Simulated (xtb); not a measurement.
# GFN0-xTB run of C2H6BS2 (SMILES CS[B]SC)

What is the vertical doublet–quartet gap of C2H6BS2 at GFN0-xTB? 

The results are computed with xtb 6.7.1.

10 further runs of the same task are left out: 10 set aside as unsound or not needed.

### Step 1. The system as given

C2H6BS2 has 11 atoms, charge 0, and is taken as a doublet. SMILES: `CS[B]SC`. The shape is that of a GFN2-xTB optimisation. This is one conformer, not always the lowest.

Bond lengths: C1–S2 1.855 Å, S2–B3 1.734 Å, B3–S4 1.734 Å, S4–C5 1.855 Å, C1–H6 1.084 Å, C1–H7 1.084 Å, C1–H8 1.085 Å, C5–H9 1.085 Å, C5–H10 1.084 Å, C5–H11 1.084 Å. Some angles: C1–S2–B3 103.5°, S2–B3–S4 132.9°, B3–S4–C5 103.5°, S2–C1–H6 106.5°, S2–C1–H7 109.4°, S2–C1–H8 109.2°, S4–C5–H9 109.3°, S4–C5–H10 109.4°, S4–C5–H11 106.5°, H6–C1–H7 110.5°.

### Step 2. Energy and gradient at GFN0-xTB

Input file .CHRG:

```
0
```

Input file .UHF:

```
1
```

Input file mol.xyz:

```xyz
11
C2H6BS2
C     -1.874430     1.506480     1.257610
S     -0.363440     0.647100     1.904620
B      0.316100    -0.094430     0.491760
S      1.719060    -1.080700     0.234050
C      1.666290    -1.441250    -1.584330
H     -2.375860     1.935490     2.117720
H     -2.516650     0.784260     0.765780
H     -1.573320     2.287160     0.567560
H      1.777370    -0.514220    -2.136250
H      0.726730    -1.924610    -1.828220
H      2.498150    -2.105290    -1.790310
```

Run with:

```bash
$ xtb mol.xyz --gfn 0 --grad --json --parallel 1 > xtb.out 2> xtb.err
```

The program printed:

```text
* xtb version 6.7.1
[...]
          :  # basis functions                  44          :
[...]
          :  # electrons                        29          :
[...]
 Zeroth order Hamiltonian       ...        0 min,  0.000 sec ( 14.524%)
[...]
         ::                     SUMMARY                     ::
         :::::::::::::::::::::::::::::::::::::::::::::::::::::
         :: total energy             -15.348347966290 Eh    ::
         :: gradient norm              0.017009497619 Eh/a0 ::
         :: HOMO-LUMO gap              2.148755914760 eV    ::
         ::.................................................::
         :: H0 energy                -15.500516865097 Eh    ::
         :: repulsion energy           0.168133971934 Eh    ::
         :: electrostat energy        -0.012993444878 Eh    ::
         :: -> Gsolv                   0.000000000000 Eh    ::
         ::    -> Gsasa                0.000000000000 Eh    ::
         ::    -> Gshift               0.000000000000 Eh    ::
         :: dispersion energy         -0.002971628239 Eh    ::
         :: short-range corr.         -0.000000000011 Eh    ::
         :: add. restraining           0.000000000000 Eh    ::
         :: total charge               0.000000000000 e     ::
         :::::::::::::::::::::::::::::::::::::::::::::::::::::
[...]
        15        1.0000           -0.3070940              -8.3565 (HOMO)
        16                         -0.2281287              -6.2077 (LUMO)
[...]
     #   Z          covCN         q      C6AA      α(0)
     1   6 C        3.741    -0.390    32.462     8.226
     2  16 S        1.903    -0.012   139.000    19.878
     3   5 B        1.804     0.021    55.301    14.734
     4  16 S        1.903    -0.012   138.999    19.878
     5   6 C        3.741    -0.390    32.460     8.226
     6   1 H        0.925     0.131     1.527     1.932
     7   1 H        0.925     0.130     1.533     1.936
     8   1 H        0.925     0.130     1.533     1.936
     9   1 H        0.925     0.130     1.533     1.936
    10   1 H        0.925     0.130     1.534     1.937
    11   1 H        0.925     0.131     1.527     1.932
[...]
     #   Z sym  total        # sym  WBO       # sym  WBO       # sym  WBO
 ---------------------------------------------------------------------------
     1   6 C    3.965 --     8 H    0.980     7 H    0.980     6 H    0.979
                             2 S    0.940
     2  16 S    2.318 --     3 B    1.268     1 C    0.940
     3   5 B    2.707 --     4 S    1.269     2 S    1.268
     4  16 S    2.318 --     3 B    1.269     5 C    0.940
     5   6 C    3.965 --     9 H    0.980    10 H    0.980    11 H    0.979
                             4 S    0.940
     6   1 H    0.984 --     1 C    0.979
     7   1 H    0.988 --     1 C    0.980
     8   1 H    0.988 --     1 C    0.980
     9   1 H    0.988 --     5 C    0.980
    10   1 H    0.988 --     5 C    0.980
    11   1 H    0.984 --     5 C    0.979
[...]
          | TOTAL ENERGY              -15.348347966290 Eh   |
          | GRADIENT NORM               0.017009497619 Eh/α |
          | HOMO-LUMO GAP               2.148755914760 eV   |
           -------------------------------------------------
[...]
```

Standard error:

```text
normal termination of xtb
```

Run time: 0.042 s. Hardware: 1 thread of Intel Xeon Platinum 8488C (Sapphire Rapids), shared host.

### Step 3. The quartet, same level

Input file struc.tmol:

```
$coord
     -3.542159339782      2.846834612226      2.376538471591  c
     -0.686802062734      1.222841775245      3.599210171485  s
      0.597342427994     -0.178446837948      0.929291719046  b
      3.248552591799     -2.042227022883      0.442290399469  s
      3.148831744203     -2.723567777117     -2.993949791028  c
     -4.489724710453      3.657546016952      4.001910808642  h
     -4.755779251539      1.482036610499      1.447114471716  h
     -2.973143906396      4.322106003199      1.072532959293  h
      3.358742522126     -0.971734967805     -4.036927433732  h
      1.373320666549     -3.636985796716     -3.454835095563  h
      4.720819318234     -3.978421512913     -3.383195578179  h
$end
```

Run with:

```bash
$ xtb struc.tmol -u 3 --json --gfn 0 --grad > out.txt 2> xtb.err
```

The program printed, shortened:

```text
* xtb version 6.7.1
[...]
          :  # basis functions                  44          :
[...]
          :  # electrons                        29          :
[...]
 Zeroth order Hamiltonian       ...        0 min,  0.001 sec ( 10.891%)
[...]
         ::                     SUMMARY                     ::
         :::::::::::::::::::::::::::::::::::::::::::::::::::::
         :: total energy             -15.175647566605 Eh    ::
         :: gradient norm              0.044025511707 Eh/a0 ::
         :: HOMO-LUMO gap              0.356330581761 eV    ::
         ::.................................................::
         :: H0 energy                -15.327816465407 Eh    ::
         :: repulsion energy           0.168133971929 Eh    ::
         :: electrostat energy        -0.012993444878 Eh    ::
         :: -> Gsolv                   0.000000000000 Eh    ::
         ::    -> Gsasa                0.000000000000 Eh    ::
         ::    -> Gshift               0.000000000000 Eh    ::
         :: dispersion energy         -0.002971628239 Eh    ::
         :: short-range corr.         -0.000000000011 Eh    ::
         :: add. restraining           0.000000000000 Eh    ::
         :: total charge              -0.000000000000 e     ::
         :::::::::::::::::::::::::::::::::::::::::::::::::::::
[...]
        16        0.9990           -0.2281287              -6.2077 (HOMO)
        17        0.0010           -0.2150338              -5.8514 (LUMO)
[...]
          | TOTAL ENERGY              -15.175647566605 Eh   |
          | GRADIENT NORM               0.044025511707 Eh/α |
          | HOMO-LUMO GAP               0.356330581761 eV   |
           -------------------------------------------------
[...]
```

Standard error:

```text
normal termination of xtb
```

Wall time 0.047 s (1 thread of Intel Xeon Platinum 8488C (Sapphire Rapids), shared host).

### Step 4. What came out

Level: GFN0-xTB.

```
                                        quantity         value
                           doublet: total energy  -15.34835 Eh
                          doublet: dipole moment        4.35 D
            doublet: HOMO energy (partly filled)      -8.36 eV
                            doublet: LUMO energy      -6.21 eV
                      doublet: dispersion energy  -7.80 kJ/mol
               doublet: largest force on an atom    0.441 eV/Å
         doublet: mean polarisability (D4 model)    82.6 bohr³
                           quartet: total energy  -15.17565 Eh
                          quartet: dipole moment        2.57 D
            quartet: HOMO energy (partly filled)      -6.21 eV
                            quartet: LUMO energy      -5.85 eV
                      quartet: dispersion energy  -7.80 kJ/mol
               quartet: largest force on an atom    1.281 eV/Å
         quartet: mean polarisability (D4 model)    82.6 bohr³
vertical energy of the quartet above the doublet      4.699 eV
```

The method runs without spin polarisation, so open shells lack the exchange term that lowers high spin: such gaps come out too high and can have the wrong sign. The largest force (doublet) is 0.44 eV/Å: the shape isn't a stationary point for this species at this level. At this shape the quartet lies 4.70 eV (108 kcal/mol) above the doublet.
